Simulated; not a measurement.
# Se: a trial structure relaxed, part 2 of 2

The task: take a trial cell of Se to zero force and stress.

DFT PBE, scalar-relativistic, plane waves, PAW. Earlier steps stand in the parts before.

### 4 Final relaxation

The end of the coarse run is made exact in the group found at a tolerance of 0.06 Å and reduced to its primitive cell.

input.yaml

```yaml
crystal:
  lattice:
    - [2.9434910868, 0.0, 0.0]
    - [0.0, 2.9434910868, 0.0]
    - [0.0, 0.0, 2.6614210984]
  atoms:
    - { symbol: Se, position: [0.0, 0.0, 0.5] }
basis:
  ecutwfc: 420
kpoints:
  mp_grid: { grid: [18, 18, 20] }
hamiltonian:
  xc: pbe
scf:
  occupations: { method: gaussian, width: 0.1 }
output:
  forces: true
  stress: true
  eigenvalues: true
  write_density: true
  write_potential: true
  elf: true
  volumetric_format: npy
relax:
  adjacent_minimum: "off"
  f_tol: 0.01
  max_steps: 80
  cell: { stress_tol: 0.05 }
```

The run is started by

```
> dft run input.yaml --threads 1 --pin off --max-ram 2560MiB --backend cpu --events-out ev --progress --plain --runs-dir out
```

Standard output:

```text
Warning: RAYON_NUM_THREADS=1 ignored (pool sized by the plan → 1); use --threads N
Engine: dft, x86_64-unknown-linux-gnu
Pseudopotentials: kind: paw
Pseudopotential: Se, paw, valence charge 16, recommended cutoff 420 eV (normal), Se.paw
Functional definition: PBE
  parameter kappa = 0.804
  parameter beta = 0.06672455060314922
  exchange = pbe_x(kappa = kappa, mu = beta*pi^2/3)
  correlation = pbe_c(beta = beta)
Crystal: 1 atoms, lattice volume = 23.059 Å³
Basis set: ecut = 420 eV, 445 PW (Γ), exchange–correlation on 40×40×36 points (8 copies of the dense FFT grid, shifted against one another)
Bands: 12, of which v1, the nominal top of the filled ones, is band 8 counted from 1 (7 counted from 0)
Symmetry: 16 space group operations
Space group: P4/mmm (ITA 123), of the structure as read, at distance tolerance 2.8e-5 Å
k-points: 605 of 6480
Non-local potential: Se, projectors of the file, l = 0: 2, l = 1: 2, l = 2: 3, l = 3: 1
PAW form: soft (Blöchl's): semilocal exchange-correlation on the pseudo side does not see the compensation charge
PAW one-centre angular grid: Se, 590 points (default); XC on 64 Gauss nodes
Initial density: superposition of atomic densities (neutral atoms: chi_scale 0, normalization atom), corrected by the library's trained network
Initial wavefunctions: pseudopotential atomic-orbital guess
Functional: x = pbe(κ = 0.804, μ = 0.2195149727645171), c = pbe(β = 0.06672455060314922)
SCF iter   1: F=—  HF=-5468.867572 eV  |F-HF|=—  |Δ(HF+E_count)|=         —  Δρ=1.73e-3  dr2=4.56e-4  ethr=1.77e-3  ⟨swp⟩=5.2  Hψ=43649  notcnv=0
preconditioner: auto → none  [metal: Δε(μ)=0.012 eV  Ē_g=14.605 eV  σ=0.100 eV  W_gap=0.07  n_scr=6 (ndim 8)  ℏωp=18.9 eV  f_vac=0.030  D(μ)=0.48/eV (n_scr^D=0)  sad-step TF]
SCF iter   2: F=—  HF=-5468.867709 eV  |F-HF|=—  |Δ(HF+E_count)|=   1.38e-4  Δρ=1.12e-3  dr2=2.03e-4  ethr=2.85e-6  ⟨swp⟩=1.7  Hψ=13263  notcnv=0
SCF iter   3: F=—  HF=-5468.867819 eV  |F-HF|=—  |Δ(HF+E_count)|=   1.10e-4  Δρ=3.60e-4  dr2=3.68e-5  ethr=1.27e-6  ⟨swp⟩=2.6  Hψ=11609  notcnv=0
SCF iter   4: F=—  HF=-5468.867759 eV  |F-HF|=—  |Δ(HF+E_count)|=   6.02e-5  Δρ=1.55e-4  dr2=6.83e-6  ethr=2.30e-7  ⟨swp⟩=2.1  Hψ=11534  notcnv=0
SCF iter   5: F=—  HF=-5468.867757 eV  |F-HF|=—  |Δ(HF+E_count)|=   1.63e-6  Δρ=4.80e-5  dr2=4.86e-7  ethr=4.27e-8  ⟨swp⟩=2.0  Hψ=8955  notcnv=0
SCF iter   6: F=—  HF=-5468.867757 eV  |F-HF|=—  |Δ(HF+E_count)|=   9.66e-8  Δρ=2.90e-5  dr2=2.06e-7  ethr=6.25e-10  ⟨swp⟩=8.5  Hψ=47273  notcnv=0
SCF iter   7: F=-5468.867757 eV  HF=-5468.867757 eV  |F-HF|=1.48e-9  |Δ(HF+E_count)|=   9.35e-8  Δρ=2.98e-6  dr2=2.16e-9  ethr=6.25e-10  ⟨swp⟩=8.7  Hψ=46792  notcnv=0
SCF 1 converged in 7 iterations: F = -5468.867757 eV  dr2 = 2.16e-9
  Residual-converged pass: ⟨swp⟩=1.0  Hψ=9680  notcnv=0  max |occ|·‖R‖ = 7.1e-9 eV (tolerance 1.0e-8 eV)  dr2=2.16e-9  dr2_onsite=3.30e-10  max |Δocc| = 1.0e-10
relax step   1: F+E_penalty+E_count = -5468.86775707 eV  Δ(F+E_penalty+E_count) = +0.000e0 eV  max|allowed force component| = 0.000e0 eV/Å  Δτ_max = 0.0000 Å  P = +0.029 GPa  Ω = 23.059 Å³  (7 SCF iters, dr2 threshold 1.00e-7 eV, accepted)
Crystal: 1 atoms, lattice volume = 22.352 Å³
Initial density: handed on by an earlier stage of this run
Initial wavefunctions: those handed on with the density
iter 1 solved again at ethr=9.65e-6 eV; its pass at ethr=3.10e-3 eV (dr2=1.54e-3 eV) is discarded
SCF iter   1: F=—  HF=-5468.895960 eV  |F-HF|=—  |Δ(HF+E_count)|=         —  Δρ=2.64e-3  dr2=1.50e-3  ethr=9.65e-6  ⟨swp⟩=2.0  Hψ=61309  notcnv=0
preconditioner: auto → none  [metal: Δε(μ)=0.027 eV  Ē_g=14.740 eV  σ=0.100 eV  W_gap=0.15  n_scr=6 (ndim 8)  ℏωp=19.2 eV  f_vac=0.024  D(μ)=0.46/eV (n_scr^D=0)]
SCF iter   2: F=—  HF=-5468.895487 eV  |F-HF|=—  |Δ(HF+E_count)|=   4.73e-4  Δρ=9.36e-4  dr2=1.61e-4  ethr=9.36e-6  ⟨swp⟩=1.8  Hψ=7927  notcnv=0
SCF iter   3: F=—  HF=-5468.895476 eV  |F-HF|=—  |Δ(HF+E_count)|=   1.08e-5  Δρ=1.49e-4  dr2=2.94e-6  ethr=1.01e-6  ⟨swp⟩=2.0  Hψ=8909  notcnv=0
SCF iter   4: F=—  HF=-5468.895451 eV  |F-HF|=—  |Δ(HF+E_count)|=   2.55e-5  Δρ=2.97e-5  dr2=1.46e-7  ethr=1.83e-8  ⟨swp⟩=2.0  Hψ=12089  notcnv=0
SCF iter   5: F=-5468.895450 eV  HF=-5468.895451 eV  |F-HF|=1.75e-8  |Δ(HF+E_count)|=   2.42e-7  Δρ=8.31e-6  dr2=2.04e-8  ethr=6.25e-10  ⟨swp⟩=10.0  Hψ=60635  notcnv=0
SCF 2 converged in 5 iterations: F = -5468.895450 eV  dr2 = 2.04e-8
  Residual-converged pass: ⟨swp⟩=1.0  Hψ=9685  notcnv=0  max |occ|·‖R‖ = 7.0e-9 eV (tolerance 1.0e-8 eV)  dr2=2.04e-8  dr2_onsite=1.16e-8  max |Δocc| = 1.5e-10
relax step   2: F+E_penalty+E_count = -5468.89545048 eV  Δ(F+E_penalty+E_count) = -2.769e-2 eV  max|allowed force component| = 0.000e0 eV/Å  Δτ_max = 0.0000 Å  P = +1.242 GPa  Ω = 22.352 Å³  energy of the carried Pulay correction = +3.134e-5 eV  (5 SCF iters, dr2 threshold 1.00e-7 eV, accepted)
Crystal: 1 atoms, lattice volume = 23.145 Å³
Basis set: ecut = 420 eV, 461 PW (Γ), exchange–correlation on 40×40×36 points (8 copies of the dense FFT grid, shifted against one another)
iter 1 solved again at ethr=5.38e-6 eV; its pass at ethr=3.10e-3 eV (dr2=8.61e-4 eV) is discarded
SCF iter   1: F=—  HF=-5468.899594 eV  |F-HF|=—  |Δ(HF+E_count)|=         —  Δρ=1.77e-3  dr2=7.75e-4  ethr=5.38e-6  ⟨swp⟩=2.1  Hψ=62668  notcnv=0
preconditioner: auto → LDOS  [metal: Δε(μ)=0.018 eV  Ē_g=14.527 eV  σ=0.100 eV  W_gap=0.10  n_scr=6 (ndim 8)  ℏωp=18.9 eV  f_vac=0.030  D(μ)=0.62/eV (n_scr^D=4)  β→1.0]
SCF iter   2: F=—  HF=-5468.899421 eV  |F-HF|=—  |Δ(HF+E_count)|=   1.73e-4  Δρ=5.26e-4  dr2=5.00e-5  ethr=4.85e-6  ⟨swp⟩=2.8  Hψ=11396  notcnv=0
SCF iter   3: F=—  HF=-5468.899397 eV  |F-HF|=—  |Δ(HF+E_count)|=   2.39e-5  Δρ=9.41e-5  dr2=3.07e-6  ethr=3.12e-7  ⟨swp⟩=2.0  Hψ=12083  notcnv=0
SCF iter   4: F=—  HF=-5468.899395 eV  |F-HF|=—  |Δ(HF+E_count)|=   1.90e-6  Δρ=4.07e-5  dr2=3.26e-7  ethr=1.92e-8  ⟨swp⟩=2.0  Hψ=12100  notcnv=0
SCF iter   5: F=-5468.899395 eV  HF=-5468.899395 eV  |F-HF|=2.64e-11  |Δ(HF+E_count)|=   1.59e-7  Δρ=8.20e-6  dr2=1.35e-8  ethr=6.25e-10  ⟨swp⟩=9.8  Hψ=55808  notcnv=0
SCF 3 converged in 5 iterations: F = -5468.899395 eV  dr2 = 1.35e-8
  Residual-converged pass: ⟨swp⟩=1.0  Hψ=9684  notcnv=0  max |occ|·‖R‖ = 7.0e-9 eV (tolerance 1.0e-8 eV)  dr2=1.35e-8  dr2_onsite=5.88e-9  max |Δocc| = 1.4e-10
relax step   3: F+E_penalty+E_count = -5468.89939477 eV  Δ(F+E_penalty+E_count) = -3.944e-3 eV  max|allowed force component| = 0.000e0 eV/Å  Δτ_max = 0.0000 Å  P = -1.330 GPa  Ω = 23.145 Å³  energy of the carried Pulay correction = -2.464e-5 eV  (5 SCF iters, dr2 threshold 1.00e-7 eV, accepted)
Crystal: 1 atoms, lattice volume = 22.619 Å³
iter 1 solved again at ethr=7.67e-7 eV; its pass at ethr=3.10e-3 eV (dr2=1.23e-4 eV) is discarded
SCF iter   1: F=—  HF=-5468.901227 eV  |F-HF|=—  |Δ(HF+E_count)|=         —  Δρ=6.01e-4  dr2=1.10e-4  ethr=7.67e-7  ⟨swp⟩=3.1  Hψ=57156  notcnv=0
preconditioner: auto → LDOS  [metal: Δε(μ)=0.022 eV  Ē_g=14.663 eV  σ=0.100 eV  W_gap=0.12  n_scr=6 (ndim 8)  ℏωp=19.1 eV  f_vac=0.025  D(μ)=0.62/eV (n_scr^D=6)  β→1.0]
SCF iter   2: F=—  HF=-5468.901210 eV  |F-HF|=—  |Δ(HF+E_count)|=   1.70e-5  Δρ=1.52e-4  dr2=3.51e-6  ethr=6.86e-7  ⟨swp⟩=2.0  Hψ=12003  notcnv=0
SCF iter   3: F=—  HF=-5468.901200 eV  |F-HF|=—  |Δ(HF+E_count)|=   1.05e-5  Δρ=5.90e-5  dr2=1.11e-6  ethr=2.19e-8  ⟨swp⟩=2.2  Hψ=12353  notcnv=0
SCF iter   4: F=-5468.901197 eV  HF=-5468.901197 eV  |F-HF|=4.34e-8  |Δ(HF+E_count)|=   2.61e-6  Δρ=1.33e-5  dr2=2.13e-8  ethr=6.25e-10  ⟨swp⟩=7.6  Hψ=57390  notcnv=0
SCF 4 converged in 4 iterations: F = -5468.901197 eV  dr2 = 2.13e-8
relax step   4: F+E_penalty+E_count = -5468.90119695 eV  Δ(F+E_penalty+E_count) = -1.802e-3 eV  max|allowed force component| = 0.000e0 eV/Å  Δτ_max = 0.0000 Å  P = +0.231 GPa  Ω = 22.619 Å³  energy of the carried Pulay correction = +6.485e-6 eV  (4 SCF iters, dr2 threshold 1.00e-7 eV, accepted)
Crystal: 1 atoms, lattice volume = 22.695 Å³
iter 1 solved again at ethr=1.60e-7 eV; its pass at ethr=3.10e-3 eV (dr2=2.57e-5 eV) is discarded
SCF iter   1: F=—  HF=-5468.901421 eV  |F-HF|=—  |Δ(HF+E_count)|=         —  Δρ=2.78e-4  dr2=1.68e-5  ethr=1.60e-7  ⟨swp⟩=3.4  Hψ=58056  notcnv=0
preconditioner: auto → none  [metal: Δε(μ)=0.012 eV  Ē_g=14.641 eV  σ=0.100 eV  W_gap=0.06  n_scr=6 (ndim 8)  ℏωp=19.1 eV  f_vac=0.027  D(μ)=0.61/eV (n_scr^D=0)]
SCF iter   2: F=—  HF=-5468.901402 eV  |F-HF|=—  |Δ(HF+E_count)|=   1.88e-5  Δρ=9.50e-5  dr2=1.65e-6  ethr=1.05e-7  ⟨swp⟩=2.1  Hψ=8434  notcnv=0
SCF iter   3: F=-5468.901402 eV  HF=-5468.901402 eV  |F-HF|=2.07e-8  |Δ(HF+E_count)|=   1.29e-7  Δρ=1.56e-5  dr2=3.25e-8  ethr=6.25e-10  ⟨swp⟩=8.9  Hψ=57703  notcnv=0
SCF 5 converged in 3 iterations: F = -5468.901402 eV  dr2 = 3.25e-8
  Residual-converged pass: ⟨swp⟩=1.1  Hψ=9781  notcnv=0  max |occ|·‖R‖ = 7.1e-9 eV (tolerance 1.0e-8 eV)  dr2=3.25e-8  dr2_onsite=9.75e-9  max |Δocc| = 8.0e-12
relax step   5: F+E_penalty+E_count = -5468.90140218 eV  Δ(F+E_penalty+E_count) = -2.052e-4 eV  max|allowed force component| = 0.000e0 eV/Å  Δτ_max = 0.0000 Å  P = -0.012 GPa  Ω = 22.695 Å³  energy of the carried Pulay correction = +2.929e-6 eV  (3 SCF iters, dr2 threshold 1.00e-7 eV, accepted)
Crystal: 1 atoms, lattice volume = 22.693 Å³
iter 1 solved again at ethr=1.81e-8 eV; its pass at ethr=3.10e-3 eV (dr2=2.90e-6 eV) is discarded
SCF iter   1: F=—  HF=-5468.901427 eV  |F-HF|=—  |Δ(HF+E_count)|=         —  Δρ=9.82e-5  dr2=1.76e-6  ethr=1.81e-8  ⟨swp⟩=3.2  Hψ=57654  notcnv=0
preconditioner: auto → none  [metal: Δε(μ)=0.007 eV  Ē_g=14.642 eV  σ=0.100 eV  W_gap=0.04  n_scr=6 (ndim 8)  ℏωp=19.1 eV  f_vac=0.027  D(μ)=0.61/eV (n_scr^D=0)]
SCF iter   2: F=—  HF=-5468.901412 eV  |F-HF|=—  |Δ(HF+E_count)|=   1.49e-5  Δρ=3.69e-5  dr2=1.91e-7  ethr=1.10e-8  ⟨swp⟩=1.8  Hψ=8339  notcnv=0
SCF iter   3: F=-5468.901412 eV  HF=-5468.901412 eV  |F-HF|=5.79e-9  |Δ(HF+E_count)|=   4.38e-8  Δρ=6.90e-6  dr2=4.97e-9  ethr=1.73e-10  ⟨swp⟩=9.7  Hψ=52450  notcnv=0
SCF 6 converged in 3 iterations: F = -5468.901412 eV  dr2 = 4.97e-9
  Residual-converged pass: ⟨swp⟩=1.0  Hψ=9687  notcnv=0  max |occ|·‖R‖ = 7.1e-9 eV (tolerance 1.0e-8 eV)  dr2=4.97e-9  dr2_onsite=9.38e-10  max |Δocc| = 1.6e-10
relax step   6: F+E_penalty+E_count = -5468.90141241 eV  Δ(F+E_penalty+E_count) = -1.023e-5 eV  max|allowed force component| = 0.000e0 eV/Å  Δτ_max = 0.0000 Å  P = -0.008 GPa  Ω = 22.693 Å³  energy of the carried Pulay correction = +3.517e-6 eV  (3 SCF iters, dr2 threshold 2.77e-8 eV, accepted)
Basis set: ecut = 420 eV, 461 PW (Γ), exchange–correlation on 40×40×40 points (8 copies of the dense FFT grid, shifted against one another)
Initial wavefunctions: pseudopotential atomic-orbital guess (no wavefunctions were taken with the density)
iter 1 solved again at ethr=9.21e-8 eV; its pass at ethr=3.10e-3 eV (dr2=1.47e-5 eV) is discarded
SCF iter   1: F=—  HF=-5468.900307 eV  |F-HF|=—  |Δ(HF+E_count)|=         —  Δρ=7.37e-4  dr2=2.74e-6  ethr=9.21e-8  ⟨swp⟩=2.2  Hψ=60346  notcnv=0
preconditioner: auto → none  [metal: Δε(μ)=0.007 eV  Ē_g=14.643 eV  σ=0.100 eV  W_gap=0.04  n_scr=6 (ndim 8)  ℏωp=19.1 eV  f_vac=0.024  D(μ)=0.61/eV (n_scr^D=0)]
SCF iter   2: F=—  HF=-5468.901109 eV  |F-HF|=—  |Δ(HF+E_count)|=   8.02e-4  Δρ=3.68e-4  dr2=6.84e-7  ethr=1.71e-8  ⟨swp⟩=1.9  Hψ=8227  notcnv=0
SCF iter   3: F=—  HF=-5468.901378 eV  |F-HF|=—  |Δ(HF+E_count)|=   2.69e-4  Δρ=1.89e-5  dr2=9.55e-9  ethr=4.27e-9  ⟨swp⟩=2.0  Hψ=8484  notcnv=0
SCF iter   4: F=—  HF=-5468.901379 eV  |F-HF|=—  |Δ(HF+E_count)|=   6.31e-7  Δρ=1.54e-6  dr2=2.67e-10  ethr=5.97e-11  ⟨swp⟩=2.0  Hψ=12084  notcnv=0
SCF iter   5: F=—  HF=-5468.901379 eV  |F-HF|=—  |Δ(HF+E_count)|=  8.82e-11  Δρ=6.49e-7  dr2=3.73e-11  ethr=1.67e-12  ⟨swp⟩=2.8  Hψ=12122  notcnv=0
SCF iter   6: F=-5468.901379 eV  HF=-5468.901379 eV  |F-HF|=3.64e-12  |Δ(HF+E_count)|=  9.28e-11  Δρ=6.38e-8  dr2=9.33e-13  ethr=1.00e-12  ⟨swp⟩=5.0  Hψ=26220  notcnv=0
SCF 7 converged in 6 iterations: F = -5468.901379 eV  dr2 = 9.33e-13
relax step   7: F+E_penalty+E_count = -5468.90137860 eV  Δ(F+E_penalty+E_count) = +3.381e-5 eV  max|allowed force component| = 0.000e0 eV/Å  Δτ_max = 0.0000 Å  P = -0.009 GPa  Ω = 22.693 Å³  stress off target by 2.52e-2 GPa  SCF on the basis re-selected at this cell (its energy is not comparable with the rows above)  (6 SCF iters)
basis re-selected at this cell: Δ(F+E_penalty+E_count) = +3.381e-5 eV, ΔP = -0.001 GPa vs the last step (what re-selecting the basis moved, of the pressure what is left beyond the Pulay correction that the steps carried, after the strain that the cell walked since its last selection, with what the two solves' SCF thresholds leave and, on support functions, any second-order correction that the steps lacked; it is no measure of the basis error at this ecutwfc). The dense FFT grid was sized anew with the basis: this SCF ran on 20×20×20 points, the steps before it on 20×20×18, so part of this shift can come from that change (see relax.cell in the input reference). This SCF's stress stands 2.52e-2 GPa from its target on what of the cell is left free (relax.cell.stress_tol is 5.00e-2 GPa) and its largest allowed force component is 0.00e0 eV/Å (relax.f_tol is 1.00e-2 eV/Å): within both
SCF converged after 6 iterations
Free energy (F): -5468.901379 eV
Harris-Foulkes:  -5468.901379 eV  (|F-HF|=3.64e-12)
Internal energy: -5468.898349 eV  (E = F + TS)
E sigma→0 (E₀):  -5468.899864 eV
Entropy (-TS):   -0.003030 eV (-3.030 meV/atom)
Fermi energy:    9.722134 eV
--- Per-component energies (eV) ---
  E_band       = -369.617327
  E_kinetic    = 116.444872
  E_local      = -2245.312450  (includes V_loc(G=0)·N_el)
  E_nonlocal   = -594.012512
  E_hartree    = 1116.773507
  E_xc         = -103.455482
  E_vxc        = -97.185025  (∫ρ·V_xc dr)
  E_paw        = -1912.260379  (= ΣΔE_a)
  E_vpaw       = 216.901306  (= ΣTr[D̂ρ^β])
  E_aug_tail   = -0.000566  (compensation charges beyond the density's cutoff)
  E_ewald      = -1847.075339
  E_smearing   = -0.003030  (= −TS)
  E_closure    = -0.000000  (closes the sum)
  Σ components = -5468.901379   (vs F -5468.901379, Δ=0.00e0)
--- Forces (eV/Å), atoms counted from 1 ---
  atom   1  Se     0.00000000     0.00000000     0.00000000
  max |Σ_I F_I| component: 1.11e-31 eV/Å
--- Stress (GPa, compression-positive) ---
       -0.025221      -0.000000       0.000000
       -0.000000      -0.025221      -0.000000
        0.000000      -0.000000       0.024018
  P = ⅓ Tr σ = -0.0088 GPa (-0.088 kbar)
--- Band table (eV; the first three rows and the last of 605) ---
  k-point 0: bands = ["-38.8408", "-38.8329", "-38.8159", "-38.8159", "-38.8116", "-6.2919", "11.0003", "11.0003", "11.2834", "17.4085", "17.4658", "17.7336"]
  k-point 1: bands = ["-38.8402", "-38.8329", "-38.8161", "-38.8161", "-38.8116", "-6.2554", "10.8613", "11.0292", "11.0292", "17.4561", "17.5031", "18.2287"]
  k-point 2: bands = ["-38.8383", "-38.8328", "-38.8165", "-38.8165", "-38.8115", "-6.1471", "9.8619", "11.1146", "11.1146", "17.5875", "17.6139", "19.4517"]
  k-point 604: bands = ["-38.8282", "-38.8282", "-38.8230", "-38.8026", "-38.7977", "-0.1399", "6.2836", "6.4701", "6.4701", "15.5646", "15.5646", "15.6822"]
--- Relaxed structure (6 steps of the walk, 6 accepted, 1 SCFs on fresh bases) ---
  F+E_penalty+E_count = -5468.90137860 eV   max|allowed force component| = 0.000e0 eV/Å   (the final SCF, on the basis selected at the relaxed cell)
  cell:  # Å, volume = 22.6931 Å³
    - [2.8414708522111076, 2.489622738384648e-35, 0.0]
    - [-7.468868215153944e-35, 2.841470852211107, 0.0]
    - [0.0, 0.0, 2.810653357746119]
  atoms:
    - { symbol: Se, position: [0.0, 0.0, 0.5] }
```

Run time: 2.8 min. Hardware: 1 thread of Intel Xeon at 2.50GHz (Skylake/Cascade Lake), shared host; peak memory 0.49 GiB.

Step by step:

```csv
step,E - E(step 1) (eV/cell),largest force component (eV/Å),pressure (GPa),volume (Å³)
1,0.0000,0.0000,0.03,23.06
2,-0.0277,0.0000,1.24,22.35
3,-0.0316,0.0000,-1.33,23.15
4,-0.0334,0.0000,0.23,22.62
5,-0.0336,0.0000,-0.01,22.69
6,-0.0337,0.0000,-0.01,22.69
7,-0.0336,0.0000,-0.01,22.69
```

Step 1 is the start. Step 7 repeats the geometry before it on a plane-wave basis chosen anew for that cell, so its energy need not be comparable with the rows above.

|  | before | after | change |
| --- | --- | --- | --- |
| a (Å) | 2.943 | 2.841 | -3.5 % |
| b (Å) | 2.943 | 2.841 | -3.5 % |
| c (Å) | 2.661 | 2.811 | +5.6 % |
| volume (Å³/atom) | 23.06 | 22.69 | -1.6 % |
| shortest distance (Å) | 2.661 | 2.811 | +5.6 % |
| space group (0.01 Å) | P4/mmm | P4/mmm | same |

The run keeps the 16 symmetry operations of the start, so it could not have lowered the symmetry.

Density in a lattice plane of the grid's cell (edges 2.84 and 2.81 Å, at 0.000 of the third edge), which holds Se.

Values in e/Å³, 12 rows by 12 columns:
```
 0.40  0.36  0.29  0.20  0.13  0.09  0.08  0.09  0.13  0.20  0.29  0.36
 0.68  0.61  0.47  0.31  0.19  0.13  0.11  0.13  0.19  0.31  0.47  0.61
 1.82  1.43  0.87  0.52  0.30  0.19  0.16  0.19  0.30  0.52  0.87  1.43
 7.35  5.06  2.16  0.85  0.45  0.27  0.23  0.27  0.45  0.85  2.16  5.06
27.09 16.95  5.57  1.44  0.57  0.35  0.28  0.35  0.57  1.44  5.57 16.95
41.81 25.58  7.84  1.78  0.62  0.37  0.30  0.37  0.62  1.78  7.84 25.58
27.09 16.95  5.57  1.44  0.57  0.35  0.28  0.35  0.57  1.44  5.57 16.95
 7.35  5.06  2.16  0.85  0.45  0.27  0.23  0.27  0.45  0.85  2.16  5.06
 1.82  1.43  0.87  0.52  0.30  0.19  0.16  0.19  0.30  0.52  0.87  1.43
 0.68  0.61  0.47  0.31  0.19  0.13  0.11  0.13  0.19  0.31  0.47  0.61
 0.40  0.36  0.29  0.20  0.13  0.09  0.08  0.09  0.13  0.20  0.29  0.36
 0.30  0.28  0.22  0.16  0.11  0.08  0.07  0.08  0.11  0.16  0.22  0.28
```
Columns run along the first of these edges and rows up along the second, over one cell in 12 and 12 even steps from the bottom left corner. Atoms in the plane (fractional): Se at (0.00, 0.50).

ELF in the same plane.

Ten even steps from '0' (0.06) to '9' (0.78):
```
666554321100000112345566
777765542110001124556777
998887654321112345678889
999998876432123467889999
999999987543234578999999
888999998654345689999988
667899998764446789999876
345689999865556899998654
123579999875557899997532
123579999875557899997532
123579999875557899997532
345689999865556899998654
667899998764446789999876
888999998654345689999988
999999987543234578999999
999998876432123467889999
998887654321112345678889
777765542110001124556777
666554321100000112345566
555443211000000011234455
```
Columns run along the first of these edges and rows up along the second, over one cell in 24 and 20 even steps from the bottom left corner. Atoms in the plane (fractional): Se at (0.00, 0.50).

Both are smooth fields of the valence electrons: close to the nuclei they are not physical.

The highest ELF values outside the cores: 0.79 in the shell around Se, 0.8 Å from Se.

### 5 A run with other settings

input.yaml

```yaml
crystal:
  lattice:
    - [5.36960163, 0.0, 0.0]
    - [0.0, 5.36960163, 0.0]
    - [0.0, 0.0, 5.31136501]
  atoms:
    - { symbol: Se, position: [0.0, 0.0, 0.5] }
basis:
  ecutwfc: 420
kpoints:
  mp_grid: { grid: [18, 18, 20] }
hamiltonian:
  xc: pbe
scf:
  occupations: { method: gaussian, width: 0.1 }
  max_iter: 50
output:
  forces: true
  eigenvalues: true
  stress: true
```

The run is started by

```
> dft run input.yaml --threads 1 --pin off --max-ram 2560MiB --backend cpu --events-out ev --progress --plain --runs-dir out
```

Standard output (excerpt; [...] marks lines left out):

```text
Warning: RAYON_NUM_THREADS=1 ignored (pool sized by the plan → 1); use --threads N
[...]
Pseudopotentials: kind: paw
Pseudopotential: Se, paw, valence charge 16, recommended cutoff 420 eV (normal), Se.paw
Functional definition: PBE
[...]
Crystal: 1 atoms, lattice volume = 153.141 Å³
Basis set: ecut = 420 eV, 2961 PW (Γ), exchange–correlation on 72×72×72 points (8 copies of the dense FFT grid, shifted against one another)
[...]
--- Forces (eV/Å), atoms counted from 1 ---
  atom   1  Se     0.00000000     0.00000000     0.00000000
[...]
--- Stress (GPa, compression-positive) ---
       -0.435986       0.000000       0.000000
        0.000000      -0.435986       0.000000
        0.000000       0.000000      -0.483777
  P = ⅓ Tr σ = -0.4519 GPa (-4.519 kbar)
--- Band table (eV; the first three rows and the last of 605) ---
  k-point 0: bands = ["-51.1407", "-51.1401", "-51.1401", "-51.1380", "-51.1379", "-15.2726", "-4.3574", "-4.3574", "-4.3483", "0.5065", "3.7888", "3.8204"]
[...]
```

Wall time 99 s (1 thread of Intel Xeon at 2.50GHz (Skylake/Cascade Lake), shared host); peak memory 1.1 GiB.

### 6 A look at that input

The program finished normally. Convergence says nothing about whether the input makes sense.

All or some distances are much too long for bonding. The shortest distance in the input is 5.31 Å.

Fix: start from sensible bond lengths.

```csv
run,ending,energy change,pressure (GPa),gap (eV),force (eV/Å),cycles,time
step 4,converged,0,0.0,0.00,0.00,-,2.8 min
altered,converged,+3.04 eV/atom,-0.5,0.00,0.00,7,99 s
```

Changing the structure moves the energy by +3.04 eV/atom, and the pressure goes from 0.0 to -0.5 GPa.

### 7 What came out

The summary covers parts 1 to 2. Changes of volume or cell count from the first structure of part 1.

| quantity | value |
| --- | --- |
| symmetry at the end (tolerance 0.05 Å) | space group Pm-3m (No. 221) |
| conventional cell | a = 2.831 Å, b = 2.831 Å, c = 2.831 Å, α = 90.00°, β = 90.00°, γ = 90.00° |
| volume | 22.69 Å³/atom |
| energy over the standard state | +0.18 eV/atom |
| gap on the mesh | none (metal) |

The symmetry goes from space group P4/mmm (No. 123) to space group Pm-3m (No. 221) (read at 0.05 Å; 0.001 Å gives P4/mmm (No. 123)), and the volume per atom shrinks by 18.4 % from the first guess. It lies above the element's standard state, so it is metastable at best. No finished test with a distortion of lower symmetry is shown, so the end may be a saddle point. The final runs have no spin polarisation, so a magnetic state may lie lower.
